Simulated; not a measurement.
# Zr: single point

The task, for Zr: 2 runs in a chain (single point).

Computed with an electronic-structure code (DFT PBE, scalar-relativistic, plane waves, PAW, unless a step's input says otherwise).

## (1) The starting structure

The structure is hexagonal, space group P6_3/mmc (No. 194). The conventional cell has a = 3.233 Å, b = 3.233 Å, c = 5.149 Å, α = 90.00°, β = 90.00°, γ = 120.00°. Around Zr (site symmetry -6m2) lie 12 Zr at 3.18 to 3.23 Å.

As a file:

```cif
data_structure
_symmetry_space_group_name_H-M 'P 1'
_symmetry_Int_Tables_number 1
_cell_length_a 3.2330
_cell_length_b 3.2330
_cell_length_c 5.1490
_cell_angle_alpha 90.000
_cell_angle_beta 90.000
_cell_angle_gamma 120.000
_cell_volume 46.61
loop_
_atom_site_label
_atom_site_type_symbol
_atom_site_fract_x
_atom_site_fract_y
_atom_site_fract_z
_atom_site_occupancy
Zr1 Zr 0.00000 0.00000 0.00000 1
Zr2 Zr 0.33333 0.66667 0.50000 1
```

## (2) Single point: Zr, no spin

input.yaml

```yaml
crystal:
  lattice:
    - [3.233, 0.0, 0.0]
    - [-1.6165, 2.7998601304, 0.0]
    - [0.0, 0.0, 5.149]
  atoms:
    - { symbol: Zr, position: [0.0, 0.0, 0.0] }
    - { symbol: Zr, position: [0.3333333333, 0.6666666667, 0.5] }
scf:
  occupations: { method: gaussian, width: 0.1 }
output:
  forces: true
  stress: true
  eigenvalues: true
  efg: {}
  bader: true
  write_density: true
  write_potential: true
  elf: true
  volumetric_format: npy
kpoints:
  mp_grid: { grid: [15, 15, 10] }
hamiltonian:
  xc: pbe
```

Launch:

```bash
dft run input.yaml --threads 8 --pin off --max-ram 20480MiB --backend cpu --events-out ev --progress --plain --runs-dir out
```

The log of the run:

```text
Warning: RAYON_NUM_THREADS=8 ignored (pool sized by the plan → 8); use --threads N
Zr: output.efg is read without spin–orbit coupling, which moves field gradients at and beside such atoms by some per cent and up to a factor of two; PAW files take it under magnetization.noncollinear and magnetization.spin_orbit
Engine: dft, aarch64-unknown-linux-gnu
Pseudopotentials: kind: paw
Pseudopotential: Zr, paw, valence charge 12, recommended cutoff 420 eV (normal), Zr.paw
Functional definition: PBE
  parameter kappa = 0.804
  parameter beta = 0.06672455060314922
  exchange = pbe_x(kappa = kappa, mu = beta*pi^2/3)
  correlation = pbe_c(beta = beta)
Crystal: 2 atoms, lattice volume = 46.608 Å³
Basis set: ecut = 420 eV, 929 PW (Γ), exchange–correlation on 48×48×72 points (8 copies of the dense FFT grid, shifted against one another)
Bands: 16, of which v1, the nominal top of the filled ones, is band 12 counted from 1 (11 counted from 0)
Symmetry: 24 space group operations
Space group: P63/mmc (ITA 194), of the structure as read, at distance tolerance 3.6e-5 Å
k-points: 162 of 2250
Non-local potential: Zr, projectors of the file, l = 0: 3, l = 1: 2, l = 2: 2, l = 3: 2
PAW form: soft (Blöchl's): semilocal exchange-correlation on the pseudo side does not see the compensation charge
PAW one-centre angular grid: Zr, 590 points (default); XC on 64 Gauss nodes
Initial density: superposition of atomic densities (neutral atoms: chi_scale 0, normalization atom), corrected by the library's trained network
Initial wavefunctions: pseudopotential atomic-orbital guess
Functional: x = pbe(κ = 0.804, μ = 0.2195149727645171), c = pbe(β = 0.06672455060314922)
SCF iter   1: F=—  HF=-8367.677394 eV  |F-HF|=—  |Δ(HF+E_count)|=         —  Δρ=3.12e-3  dr2=1.92e-3  ethr=1.77e-3  ⟨swp⟩=4.8  Hψ=10980  notcnv=0
preconditioner: auto → Kerker (q_TF=auto, 2.443 Å⁻¹)  [metal: Δε(μ)=0.019 eV  Ē_g=3.139 eV  σ=0.100 eV  W_gap=0.11  n_scr=10 (ndim 8)  ℏωp=15.4 eV  f_vac=0.000  D(μ)=1.78/eV (n_scr^D=22)]
SCF iter   2: F=—  HF=-8367.676618 eV  |F-HF|=—  |Δ(HF+E_count)|=   7.76e-4  Δρ=1.87e-3  dr2=7.46e-4  ethr=7.98e-6  ⟨swp⟩=2.8  Hψ=5640  notcnv=0
SCF iter   3: F=—  HF=-8367.676935 eV  |F-HF|=—  |Δ(HF+E_count)|=   3.17e-4  Δρ=2.92e-4  dr2=2.81e-5  ethr=3.11e-6  ⟨swp⟩=2.9  Hψ=4470  notcnv=0
SCF iter   4: F=—  HF=-8367.676925 eV  |F-HF|=—  |Δ(HF+E_count)|=   1.02e-5  Δρ=1.02e-4  dr2=3.98e-6  ethr=1.17e-7  ⟨swp⟩=2.7  Hψ=4285  notcnv=0
iter 5 did not close the SCF: its close was put off for the readings that it lacked (scf_convergence_deferred on its scf_iter line)
SCF iter   5: F=-8367.676925 eV  HF=-8367.676925 eV  |F-HF|=2.82e-10  |Δ(HF+E_count)|=   2.93e-7  Δρ=1.42e-5  dr2=6.47e-8  ethr=1.66e-8  ⟨swp⟩=3.0  Hψ=4562  notcnv=0
SCF iter   6: F=-8367.676925 eV  HF=-8367.676925 eV  |F-HF|=1.06e-9  |Δ(HF+E_count)|=   1.21e-8  Δρ=2.89e-6  dr2=3.00e-9  ethr=2.69e-10  ⟨swp⟩=5.0  Hψ=14241  notcnv=0
SCF 1 converged in 6 iterations: F = -8367.676925 eV  dr2 = 3.00e-9
SCF converged after 6 iterations
Free energy (F): -8367.676925 eV
Harris-Foulkes:  -8367.676925 eV  (|F-HF|=1.06e-9)
Internal energy: -8367.667976 eV  (E = F + TS)
E sigma→0 (E₀):  -8367.672450 eV
Entropy (-TS):   -0.008949 eV (-4.475 meV/atom)
Fermi energy:    14.003461 eV
--- Per-component energies (eV) ---
  E_band       = -194.105286
  E_kinetic    = 665.187303
  E_local      = -1254.695901  (includes V_loc(G=0)·N_el)
  E_nonlocal   = 161.035606
  E_hartree    = 388.395003
  E_xc         = -322.906510
  E_vxc        = -381.302597  (∫ρ·V_xc dr)
  E_paw        = -5908.240410  (= ΣΔE_a)
  E_vpaw       = -161.118363  (= ΣTr[D̂ρ^β])
  E_aug_tail   = 0.000049  (compensation charges beyond the density's cutoff)
  E_ewald      = -2096.443115
  E_smearing   = -0.008949  (= −TS)
  E_closure    = 0.000000  (closes the sum)
  Σ components = -8367.676925   (vs F -8367.676925, Δ=0.00e0)
--- Forces (eV/Å), atoms counted from 1 ---
  atom   1  Zr     0.00000000     0.00000000     0.00000000
  atom   2  Zr    -0.00000000    -0.00000000     0.00000000
  max |Σ_I F_I| component: 2.31e-18 eV/Å
--- Stress (GPa, compression-positive) ---
        0.163271       0.000000       0.000000
        0.000000       0.163271       0.000000
        0.000000       0.000000       0.737381
  P = ⅓ Tr σ = 0.3546 GPa (3.546 kbar)
--- PAW observables at the nuclei: V_zz in 10²¹ V/m², potentials from the cell's mean, atoms counted from 1 ---
  atom   1  Zr V_zz =    +4.241259   η = 0.0000   by run symmetry: allowed
            electrostatic potential = -5928.224868 V   contact ρ = none
  atom   2  Zr V_zz =    +4.241259   η = 0.0000   by run symmetry: allowed
            electrostatic potential = -5928.224868 V   contact ρ = none
--- Band table (eV; the first three rows and the last of 162) ---
  k-point 0: bands = ["-34.8356", "-34.6813", "-13.3648", "-12.4969", "-12.4969", "-12.3604", "-12.3557", "-12.3557", "8.3434", "10.9636", "14.8515", "14.8515", "15.0011", "15.1587", "15.5435", "15.5435"]
  k-point 1: bands = ["-34.8319", "-34.6852", "-13.3418", "-12.4935", "-12.4935", "-12.3868", "-12.3592", "-12.3592", "8.4275", "10.9590", "14.8033", "14.8033", "14.9350", "14.9979", "15.4785", "15.4785"]
  k-point 2: bands = ["-34.8211", "-34.6963", "-13.2747", "-12.4835", "-12.4835", "-12.4628", "-12.3693", "-12.3693", "8.6725", "10.9228", "14.6155", "14.7148", "14.7148", "14.7515", "15.3122", "15.3122"]
  k-point 161: bands = ["-34.6641", "-34.6641", "-13.1328", "-13.1328", "-12.8992", "-12.8992", "-12.5181", "-12.5181", "12.5533", "12.5533", "12.7169", "12.7169", "13.9575", "13.9575", "16.0261", "16.0261"]
--- Bader charges: 2 sites ---
  site symbol  charge [e]  shift [e]
     0     Zr      0.0000     0.0000
     1     Zr      0.0000     0.0000
  estimated error of the sums over rays = 3.4e-4 e
```

Wall time 2.5 s (8 threads of Arm Neoverse V1, shared host); peak memory 0.49 GiB.

By site:

```
atom  Bader charge (e)  Bader volume (Å³)
 Zr1             +0.00               23.3
 Zr2             +0.00               23.3
```

Density in a lattice plane of the grid's cell (edges 3.23 and 5.15 Å, at 0.667 of the third edge), which holds Zr.

Values in e/Å³, 12 rows by 8 columns:
```
0.32 0.21 0.19 0.19 0.20 0.25 0.44 0.51
0.19 0.18 0.18 0.19 0.18 0.18 0.21 0.22
0.16 0.18 0.24 0.25 0.20 0.16 0.16 0.16
0.18 0.40 1.00 1.16 0.58 0.23 0.16 0.16
0.30 1.50 3.57 3.84 2.29 0.53 0.19 0.17
0.42 2.45 3.82 3.32 3.39 0.85 0.21 0.18
0.30 1.50 3.57 3.84 2.29 0.53 0.19 0.17
0.18 0.40 1.00 1.16 0.58 0.23 0.16 0.16
0.16 0.18 0.24 0.25 0.20 0.16 0.16 0.16
0.19 0.18 0.18 0.19 0.18 0.18 0.21 0.22
0.32 0.21 0.19 0.19 0.20 0.25 0.44 0.51
0.46 0.24 0.20 0.20 0.21 0.33 0.69 0.82
```
Columns run along the first of these edges and rows up along the second, over one cell in 8 and 12 even steps from the bottom left corner. Atoms in the plane (fractional): Zr at (0.33, 0.50).

ELF in the same plane.

Values, 12 rows by 8 columns:
```
0.19 0.28 0.61 0.68 0.39 0.17 0.26 0.31
0.18 0.35 0.56 0.60 0.44 0.22 0.16 0.16
0.28 0.23 0.25 0.26 0.24 0.26 0.33 0.34
0.18 0.23 0.54 0.60 0.34 0.16 0.34 0.41
0.17 0.67 0.76 0.72 0.75 0.30 0.21 0.27
0.25 0.78 0.40 0.17 0.77 0.46 0.18 0.21
0.17 0.67 0.76 0.72 0.75 0.30 0.21 0.27
0.18 0.23 0.54 0.60 0.34 0.16 0.34 0.41
0.28 0.23 0.25 0.26 0.24 0.26 0.33 0.34
0.18 0.35 0.56 0.60 0.44 0.22 0.16 0.16
0.19 0.28 0.61 0.68 0.39 0.17 0.26 0.31
0.27 0.25 0.58 0.66 0.34 0.20 0.41 0.48
```
Columns run along the first of these edges and rows up along the second, over one cell in 8 and 12 even steps from the bottom left corner. Atoms in the plane (fractional): Zr at (0.33, 0.50).

Both are smooth fields of the valence electrons: close to the nuclei they are not physical.

Maxima of ELF outside the ion cores: 0.73 between the atoms, 2.2 Å from Zr.

## (3) Single point

It takes the final geometry of step 2: a supercell is built.

input.yaml

```yaml
crystal:
  lattice:
    - [9.6989999999, 0.0, 0.0]
    - [-4.8495, 8.3995803913, 0.0]
    - [0.0, 0.0, 10.298]
  atoms:
    - { symbol: Zr, position: [0.0, 0.3333333333, 0.0] }
    - { symbol: Zr, position: [0.0, 0.3333333333, 0.5] }
    - { symbol: Zr, position: [0.0, 0.6666666667, 0.0] }
    - { symbol: Zr, position: [0.0, 0.6666666667, 0.5] }
    - { symbol: Zr, position: [0.0, 0.0, 0.0] }
    - { symbol: Zr, position: [0.0, 0.0, 0.5] }
    - { symbol: Zr, position: [0.3333333333, 0.3333333333, 0.0] }
    - { symbol: Zr, position: [0.3333333333, 0.3333333333, 0.5] }
    - { symbol: Zr, position: [0.3333333333, 0.6666666667, 0.0] }
    - { symbol: Zr, position: [0.3333333333, 0.6666666667, 0.5] }
    - { symbol: Zr, position: [0.3333333333, 0.0, 0.0] }
    - { symbol: Zr, position: [0.3333333333, 0.0, 0.5] }
    - { symbol: Zr, position: [0.6666666667, 0.3333333333, 0.0] }
    - { symbol: Zr, position: [0.6666666667, 0.3333333333, 0.5] }
    - { symbol: Zr, position: [0.6666666667, 0.6666666667, 0.0] }
    - { symbol: Zr, position: [0.6666666667, 0.6666666667, 0.5] }
    - { symbol: Zr, position: [0.6666666667, 0.0, 0.0] }
    - { symbol: Zr, position: [0.6666666667, 0.0, 0.5] }
    - { symbol: Zr, position: [0.1111111111, 0.2222222222, 0.25] }
    - { symbol: Zr, position: [0.1111111111, 0.2222222222, 0.75] }
    - { symbol: Zr, position: [0.1111111111, 0.5555555556, 0.25] }
    - { symbol: Zr, position: [0.1111111111, 0.5555555556, 0.75] }
    - { symbol: Zr, position: [0.1111111111, 0.8888888889, 0.25] }
    - { symbol: Zr, position: [0.1111111111, 0.8888888889, 0.75] }
    - { symbol: Zr, position: [0.4444444444, 0.2222222222, 0.25] }
    - { symbol: Zr, position: [0.4444444444, 0.2222222222, 0.75] }
    - { symbol: Zr, position: [0.4444444444, 0.5555555556, 0.25] }
    - { symbol: Zr, position: [0.4444444444, 0.5555555556, 0.75] }
    - { symbol: Zr, position: [0.4444444444, 0.8888888889, 0.25] }
    - { symbol: Zr, position: [0.4444444444, 0.8888888889, 0.75] }
    - { symbol: Zr, position: [0.7777777778, 0.2222222222, 0.25] }
    - { symbol: Zr, position: [0.7777777778, 0.2222222222, 0.75] }
    - { symbol: Zr, position: [0.7777777778, 0.5555555556, 0.25] }
    - { symbol: Zr, position: [0.7777777778, 0.5555555556, 0.75] }
    - { symbol: Zr, position: [0.7777777778, 0.8888888889, 0.25] }
    - { symbol: Zr, position: [0.7777777778, 0.8888888889, 0.75] }
scf:
  occupations: { method: gaussian, width: 0.1 }
output:
  forces: true
  stress: true
  core_levels: { shells: { Zr: "3d" }, counted_from: fermi_level }
kpoints:
  mp_grid: { grid: [6, 6, 4] }
hamiltonian:
  xc: pbe
```

Launch:

```bash
dft run input.yaml --threads 8 --pin off --max-ram 20480MiB --backend cpu --events-out ev --progress --plain --runs-dir out
```

The log of the run, cut to the lines that bear on the results:

```text
Warning: RAYON_NUM_THREADS=8 ignored (pool sized by the plan → 8); use --threads N
[...]
Pseudopotentials: kind: paw
Pseudopotential: Zr, paw, valence charge 12, recommended cutoff 420 eV (normal), Zr.paw
Functional definition: PBE
[...]
Crystal: 36 atoms, lattice volume = 838.953 Å³
Basis set: ecut = 420 eV, 16367 PW (Γ), exchange–correlation on 144×144×144 points (8 copies of the dense FFT grid, shifted against one another)
Bands: 260, of which v1, the nominal top of the filled ones, is band 216 counted from 1 (215 counted from 0)
Symmetry: 432 space group operations
Space group: P63/mmc (ITA 194), of the structure as read, at distance tolerance 9.4e-5 Å
k-points: 21 of 144
[...]
SCF iter   1: F=—  HF=-150618.152721 eV  |F-HF|=—  |Δ(HF+E_count)|=         —  Δρ=3.07e-3  dr2=3.19e-2  ethr=1.77e-3  ⟨swp⟩=6.4  Hψ=20701  notcnv=0
[...]
  atom   8  Zr    -0.00000000    -0.00000000    -0.00000000
[...]
--- Stress (GPa, compression-positive) ---
        0.253674       0.000000      -0.000000
       -0.000000       0.253674      -0.000000
       -0.000000      -0.000000       0.637718
  P = ⅓ Tr σ = 0.3817 GPa (3.817 kbar)
--- Band table (eV; the first three rows and the last of 21) ---
[...]
--- Core levels from the Fermi level (as output.core_levels.counted_from types it; a hole's nearest image at 9.7 Å) ---
  the holes have no spin: the levels are from a Fermi level or over no gap that is told, and spin could raise a moment that the run has not. Unless the cell is a magnet or has open f shells, set output.core_levels.add_spin: always
  atom         alike  shell      binding/eV   shift/eV difference/eV images/eV   SCF
  Zr 0            36     3d         177.909     +0.000       177.909         –     8
  the dataset of Zr with a 3d hole: scattering error 0.000 eV; free atom: scalar-relativistic, large and small components
  the two lines of Zr's 3d: 3d3/2 +1.430 eV and 3d5/2 -0.953 eV off its levels, 2 : 3 in strength
```

Run time: 2.6 min. Hardware: 8 threads of Arm Neoverse V1, shared host; peak memory 9.8 GiB.

## (4) Summary of results

| step | k mesh | volume (Å³/atom) | pressure (GPa) | energy above the lowest (meV/atom) | gap on the mesh (eV) | time |
| --- | --- | --- | --- | --- | --- | --- |
| 2 | 15×15×10 | 23.30 | 0.4 | 0.0 | 0.00 | 2.5 s |
| 3 | 6×6×4 | 23.30 | 0.4 | 0.7 | 0.00 | 2.6 min |

The values hold for the settings typed; their convergence was not tested in this session.
